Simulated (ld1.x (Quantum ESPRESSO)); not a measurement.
**Pseudopotential generation for nickel: PAW, PBEsol**

Aim: build the potential from the settings below, then test how well it stands in for the atom: other configurations, scattering, ghost states and the plane-wave cutoff that it needs.

The numbers are computed with ld1.x (Quantum ESPRESSO) 7.5 (PBEsol, scalar-relativistic, spin-unpolarised reference atom).

## (1) The atom and the settings

The settings as typed:

| Item | Value |
| --- | --- |
| element | nickel (Ni, Z = 28) |
| type | PAW |
| frozen core | [Ne] |
| valence charge | 18 |
| reference configuration | 3s2 3p6 3d8 4s2 4p0 |
| partial waves | 3s (bound): rcut 1.00, rcutus 1.10 bohr; 4s (bound): rcut 1.00, rcutus 1.10 bohr; 3p (bound): rcut 1.10, rcutus 1.20 bohr; 4p (bound, empty): rcut 1.10, rcutus 1.20 bohr; 3d (bound): rcut 0.65, rcutus 0.85 bohr; 3d channel at 0.35 Ry: rcut 0.65, rcutus 0.85 bohr |
| local potential | all-electron potential smoothed inside 1.15 bohr (lloc = -1) |
| core correction | Bessel-smoothed model core, default radius (core density twice the valence density) |
| augmentation charge | BESSEL, radius 0.75 bohr |

## (2) The generation run

Ni.in

```
 &input
   title='Ni', zed=28., rel=1, dft='PBESOL', iswitch=3,
   config='[Ar] 3d8 4s2 4p0',
   nld=3, rlderiv=1.30, eminld=-10.0, emaxld=5.0, deld=0.04
 /
 &inputp
   pseudotype=3, lpaw=.true., tm=.true., lloc=-1, rcloc=1.15,
   nlcc=.true., new_core_ps=.true.,
   which_augfun='BESSEL', rmatch_augfun=0.75,
   file_pseudopw='Ni.UPF', file_wfcaegen='ae.wfc', file_wfcncgen='nc.wfc', file_beta='beta', file_chi='chi', file_wfcusgen='us.wfc'
 /
6
3S  1  0   2.00   0.00  1.00  1.10  0.0
4S  2  0   2.00   0.00  1.00  1.10  0.0
3P  2  1   6.00   0.00  1.10  1.20  0.0
4P  3  1   0.00   0.00  1.10  1.20  0.0
3D  3  2   8.00   0.00  0.65  0.85  0.0
3D  3  2   0.00   0.35  0.65  0.85  0.0
 &test
   configts(1)='3s2 3p6 3d8 4s2 4p0'
 /
```

The run is started by

```sh
$ ld1.x < Ni.in > Ni.out
```

Output in Ni.out (without the banner and most projector matrices):

```text
     Program LD1 v.7.5
     --------------------------- All-electron run ----------------------------

     Ni
     scalar relativistic calculation

     atomic number is 28.00
     dft =PBESOL   lsd =0 sic =0 latt =0  beta=0.20 tr2=1.0E-14
     Exchange-correlation= PBESOL
                           (   1   4  10   8   0   0   0)
     mesh =1195 r(mesh) =  98.77016 a.u. xmin = -7.00 dx = 0.01250
     1 Ry =  13.60569312 eV, c = 137.03599908

     n l     nl                  e(Ry)          e(Ha)          e(eV)
     1 0     1S 1( 2.00)      -603.0081      -301.5041     -8204.3437
     2 0     2S 1( 2.00)       -72.0919       -36.0459      -980.8602
     2 1     2P 1( 6.00)       -62.0452       -31.0226      -844.1684
     3 0     3S 1( 2.00)        -8.1420        -4.0710      -110.7772
     3 1     3P 1( 6.00)        -5.2371        -2.6186       -71.2545
     3 2     3D 1( 8.00)        -0.6542        -0.3271        -8.9004
     4 0     4S 1( 2.00)        -0.4162        -0.2081        -5.6621
     4 1     4P 1( 0.00)        -0.0876        -0.0438        -1.1922

     final scf error:  5.1E-15 reached in  39 iterations

     Etot =   -3038.473244 Ry,   -1519.236622 Ha,  -41340.534517 eV

     Ekin =    3080.334450 Ry,    1540.167225 Ha,   41910.085242 eV
     Encl =   -7295.645835 Ry,   -3647.822917 Ha,  -99262.318363 eV
     Eh   =    1300.641018 Ry,     650.320509 Ha,   17696.122551 eV
     Exc  =    -123.802877 Ry,     -61.901438 Ha,   -1684.423945 eV

     normalization and overlap integrals

     s(1S/1S) =  1.000000  <r> =   0.0541  <r2> =    0.0039  r(max) =   0.0353
     s(2S/2S) =  1.000000  <r> =   0.2451  <r2> =    0.0709  r(max) =   0.2055
     s(2P/2P) =  1.000000  <r> =   0.2154  <r2> =    0.0570  r(max) =   0.1641
     s(3S/3S) =  1.000000  <r> =   0.7406  <r2> =    0.6339  r(max) =   0.6410
     s(3P/3P) =  1.000000  <r> =   0.7790  <r2> =    0.7171  r(max) =   0.6491
     s(3D/3D) =  1.000000  <r> =   1.0113  <r2> =    1.3894  r(max) =   0.6252
     s(4S/4S) =  1.000000  <r> =   2.7945  <r2> =    9.1358  r(max) =   2.2374
     s(4P/4P) =  1.000000  <r> =   4.3319  <r2> =   22.9842  r(max) =   3.1355

     ------------------------ End of All-electron run ------------------------

     --------------------- Generating PAW atomic setup --------------------

      Generating local potential from pseudized AE potential:
      Matching radius rcloc =   1.1500

      Local pseudo, rcloc= 1.153 Estimated cut-off energy=    18.71 Ry

      Computing core charge for nlcc:

       r > 0.35 : true rho core
      Core charge pseudized with two Bessel functions
      Integrated core pseudo-charge :   7.37
      Wfc-us  3S rcutus= 1.097  Estimated cut-off energy=    43.72 Ry
      Wfc-us  4S rcutus= 1.097  Estimated cut-off energy=    85.57 Ry
      Wfc-us  3P rcutus= 1.213  Estimated cut-off energy=    56.76 Ry
      Wfc-us  4P rcutus= 1.213  Estimated cut-off energy=   103.93 Ry
      Wfc-us  3D rcutus= 0.855  Estimated cut-off energy=   154.76 Ry
      Wfc-us  3D rcutus= 0.855  Estimated cut-off energy=   158.16 Ry

     Required augmentation: BESSEL   radius:    0.750000
     Suggested rho cutoff for augmentation: 174.58 Ry

     Estimated PAW energy = -426.014950 Ryd

     The PAW screened D coefficients
     7.53125     2.42028     0.00000     0.00000     0.00000     0.00000
     2.42028     0.66836     0.00000     0.00000     0.00000     0.00000
     0.00000     0.00000    -2.57006    -0.11225     0.00000     0.00000
     0.00000     0.00000    -0.11225    -0.10053     0.00000     0.00000
     0.00000     0.00000     0.00000     0.00000    -4.20281    -3.01610
     0.00000     0.00000     0.00000     0.00000    -3.01610    -2.16216

     The PAW descreened D coefficients (US)
    -1.49901    -0.80141     0.00000     0.00000     0.00000     0.00000
    -0.80141    -0.43749     0.00000     0.00000     0.00000     0.00000
     0.00000     0.00000     2.03751    -0.69041     0.00000     0.00000
     0.00000     0.00000    -0.69041    -0.47528     0.00000     0.00000
     0.00000     0.00000     0.00000     0.00000    -1.89937    -1.27972
     0.00000     0.00000     0.00000     0.00000    -1.27972    -0.85430

     ------------------- End of pseudopotential generation -------------------

     [... the all-electron block is printed once more ...]


     Computing logarithmic derivative in   1.29896
     Computing logarithmic derivative in   1.29896
     Computing the partial wave expansion
     R is outside the sphere for l=    0 j= 0.00
     R is outside the sphere for l=    0 j= 0.00
     R is outside the sphere for l=    1 j= 0.00
     R is outside the sphere for l=    1 j= 0.00
     R is outside the sphere for l=    2 j= 0.00
     R is outside the sphere for l=    2 j= 0.00

     ---------------------- Testing the pseudopotential ----------------------

     Ni
     scalar relativistic calculation

     atomic number is 28.00   valence charge is 18.00
     dft = SLA  PW   PSX  PSC   lsd =0 sic =0 latt =0  beta=0.20 tr2=1.0E-14
     mesh =1195 r(mesh) =  98.77016 xmin = -7.00 dx = 0.01250

     n l     nl             e AE (Ry)        e PS (Ry)    De AE-PS (Ry)
     1 0     3S   1( 2.00)       -8.14198       -8.14195       -0.00003
     2 1     3P   1( 6.00)       -5.23711       -5.23707       -0.00004
     3 2     3D   1( 8.00)       -0.65417       -0.65414       -0.00003
     2 0     4S   1( 2.00)       -0.41616       -0.41615       -0.00001
     3 1     4P   1( 0.00)       -0.08762       -0.08762       -0.00001

     eps = 1.3E-15  iter = 11

     Etot =   -3038.473244 Ry,   -1519.236622 Ha,  -41340.534517 eV
     Etotps =  -426.014926 Ry,    -213.007463 Ha,   -5796.228353 eV

     Ekin =     380.536739 Ry,     190.268370 Ha,    5177.466098 eV
     Encl =    -979.110511 Ry,    -489.555256 Ha,  -13321.477149 eV
     Ehrt =     296.362219 Ry,     148.181110 Ha,    4032.213408 eV
     Ecxc =    -123.803374 Ry,     -61.901687 Ha,   -1684.430711 eV
     (Ecc =     -41.036022 Ry,     -20.518011 Ha,    -558.323525 eV)

     ---------------------- End of pseudopotential test ----------------------
```

Run time: 2.1 s. Hardware: 1 thread of Neoverse-V1, shared host. This counts the later configuration tests of the new file too.

All-electron and pseudo partial waves u(r) = r·R(r), from the program's wave files:

```
r (bohr)    4p AE    4p PS
   0.060  -0.0602   0.0086
   0.120  -0.0990   0.0331
   0.180  -0.0792   0.0703
   0.240  -0.0261   0.1150
   0.300   0.0355   0.1614
   0.360   0.0903   0.2034
   0.420   0.1314   0.2360
   0.480   0.1571   0.2554
   0.540   0.1681   0.2597
   0.600   0.1667   0.2493
   0.660   0.1554   0.2259
   0.720   0.1366   0.1927
   0.780   0.1124   0.1533
   0.840   0.0845   0.1114
   0.900   0.0544   0.0697
   0.960   0.0229   0.0302
   1.020  -0.0090  -0.0064
   1.080  -0.0407  -0.0402
   1.140  -0.0719  -0.0719
   1.200  -0.1022  -0.1022
   1.260  -0.1315  -0.1315
   1.320  -0.1595  -0.1595
   1.380  -0.1862  -0.1862
   1.440  -0.2115  -0.2115
   1.500  -0.2355  -0.2355
   1.560  -0.2581  -0.2581
```

(Continued in part 2 of 2.)
